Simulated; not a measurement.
**CH3FOZn: rigid scan of one bond angle from a Python script**

A script is to give a rigid scan of one bond angle; the system is CH3FOZn. SMILES: O[CH2][Zn][F].

All numbers are computed with an electronic-structure code through its Python package. Level of theory: PBE0/def2-SVP.

### 1 Starting point

Bond lengths: O1–C2 1.345 Å, C2–Zn3 1.909 Å, Zn3–F4 1.554 Å, O1–H5 1.031 Å, C2–H6 1.119 Å, C2–H7 1.136 Å. Angles: O1–C2–Zn3 129.8°, O1–C2–H6 110.0°, O1–C2–H7 107.5°, Zn3–C2–H6 118.6°, Zn3–C2–H7 68.9°, H6–C2–H7 108.6°, C2–O1–H5 106.1°, C2–Zn3–F4 94.5°.

The script holds or builds the structure itself.

### 2 The script

bend_ch3fozn.py reads:

```python
"""Energy of CH3FOZn against one bond angle."""

import dft as az
from ase import Atoms

BASIS_SET = "def2-SVP"
FUNCTIONAL = "pbe0"
FMAX = 0.02


def main() -> None:
    atoms = Atoms(["O", "C", "Zn", "F", "H", "H", "H"], positions=[
        [-0.061, 1.149, -0.857],
        [0.2842, 0.3343, 0.156],
        [0.3927, -1.5711, 0.2105],
        [-1.129, -1.7721, 0.4509],
        [-1.0379, 0.9161, -1.092],
        [0.2669, 0.8968, 1.1228],
        [1.3453, -0.0211, -0.0369],
    ])

    # start the scan from a relaxed geometry
    first = (
        az.Crystal.molecule_from_ase(atoms).calculation()
        .basis(gaussian=BASIS_SET)
        .functional(FUNCTIONAL)
        .relax(force_tolerance=FMAX, max_steps=80)  # relax until the tolerances are met
    )
    atoms.positions = first.run(threads=1, backend="cpu").report["positions_ang"]

    rows = []
    for angle in [85, 95, 105, 115, 125, 140, 160]:
        bent = atoms.copy()
        bent.set_angle(1, 0, 4, angle, indices=[4])
        setup = az.Crystal.molecule_from_ase(bent).calculation()
        setup = setup.basis(gaussian=BASIS_SET).functional(FUNCTIONAL)
        rows.append((angle, setup.run(threads=1, backend="cpu").report["free_energy_ev"]))
    floor = min(e for _, e in rows)
    for angle, e in rows:
        print(f"angle C1-O0-H4 = {angle:3d} deg   {1000 * (e - floor):9.1f} meV")


if __name__ == "__main__":
    main()
```

### 3 What the engine is handed

The engine receives this input (first run):

```yaml
crystal:
  periodic: [false, false, false]
  atoms:
    - { symbol: O, position_ang: [-0.061, 1.149, -0.857] }
    - { symbol: C, position_ang: [0.2842, 0.3343, 0.156] }
    - { symbol: Zn, position_ang: [0.3927, -1.5711, 0.2105] }
    - { symbol: F, position_ang: [-1.129, -1.7721, 0.4509] }
    - { symbol: H, position_ang: [-1.0379, 0.9161, -1.092] }
    - { symbol: H, position_ang: [0.2669, 0.8968, 1.1228] }
    - { symbol: H, position_ang: [1.3453, -0.0211, -0.0369] }
basis:
  gaussian:
    orbitals: def2-SVP
hamiltonian:
  xc: pbe0
relax:
  f_tol: 0.02
  max_steps: 80
```

### 4 The run

On the command line:

```sh
> python bend_ch3fozn.py
```

The log of the run:

```text
angle C1-O0-H4 =  85 deg       448.7 meV
angle C1-O0-H4 =  95 deg       133.8 meV
angle C1-O0-H4 = 105 deg         0.0 meV
angle C1-O0-H4 = 115 deg        22.1 meV
angle C1-O0-H4 = 125 deg       170.3 meV
angle C1-O0-H4 = 140 deg       550.8 meV
angle C1-O0-H4 = 160 deg      1117.3 meV
```

Run time: 68 s. Hardware: 1 thread of Intel Xeon Platinum 8488C (Sapphire Rapids), shared host; peak memory 0.26 GiB.

Lines on the test bed's own set-up are left out of the output.

A comment line of the script is reworded here; the code is as run.

### 5 How the relaxation of run 0 went

Step by step:

| step | energy from step 1 (eV) | largest force component (eV/Å) |
| --- | --- | --- |
| 1 | 0.0000 | 10.4806 |
| 2 | -2.0359 | 4.3458 |
| 3 | -3.1102 | 1.3033 |
| 4 | -3.6801 | 1.0988 |
| 5 | -3.9514 | 1.0756 |
| 6 | -4.0760 | 0.9715 |
| 7 | -4.2102 | 0.4981 |
| 8 | -4.2373 | 0.6431 |
| 9 | -4.2458 | 0.6708 |
| 10 | -4.2545 | 0.1061 |
| 11 | -4.2557 | 0.0288 |
| 12 | -4.2558 | 0.0335 |
| 13 | -4.2560 | 0.0095 |

Step 1 is the start.

Before: Bond lengths: O1–C2 1.345 Å, C2–Zn3 1.909 Å, Zn3–F4 1.554 Å, O1–H5 1.031 Å, C2–H6 1.119 Å, C2–H7 1.136 Å. Angles: O1–C2–Zn3 129.8°, O1–C2–H6 110.0°, O1–C2–H7 107.5°, Zn3–C2–H6 118.6°, Zn3–C2–H7 68.9°, H6–C2–H7 108.6°, C2–O1–H5 106.1°, C2–Zn3–F4 94.5°.

After: Bond lengths: O1–C2 1.408 Å, C2–Zn3 1.967 Å, Zn3–F4 1.750 Å, O1–H5 0.961 Å, C2–H6 1.108 Å, C2–H7 1.103 Å. Angles: O1–C2–Zn3 116.0°, O1–C2–H6 112.3°, O1–C2–H7 106.6°, Zn3–C2–H6 110.0°, Zn3–C2–H7 105.8°, H6–C2–H7 105.3°, C2–O1–H5 108.4°, C2–Zn3–F4 179.2°.

Run 0 is this relaxation; the runs after it count from 1.

### 6 The runs side by side

From the records of these 7 runs:

```csv
run,energy from run 3 (eV),SCF cycles,CPU time (s)
1,0.4487,18,2.1
2,0.1338,18,3.3
3,0.0000,18,2.1
4,0.0221,18,2.1
5,0.1703,17,2.4
6,0.5508,17,3.2
7,1.1173,17,2.8
```

### 7 Outcome

```
                   quantity                    value
              runs compared                        7
angle C1-O0-H4 (as printed)  160 deg      1117.3 meV
```

In words: All 7 runs converged, in 17 to 18 cycles. Run 0: After 12 moves the largest shift is 1.141 Å, of atom 4 (F). So large a move can change the bonding: the results belong to the relaxed structure. The scan is rigid, and the energies are electronic, in a modest basis. The zero is the lowest point of the grid, which needn't be the minimum.
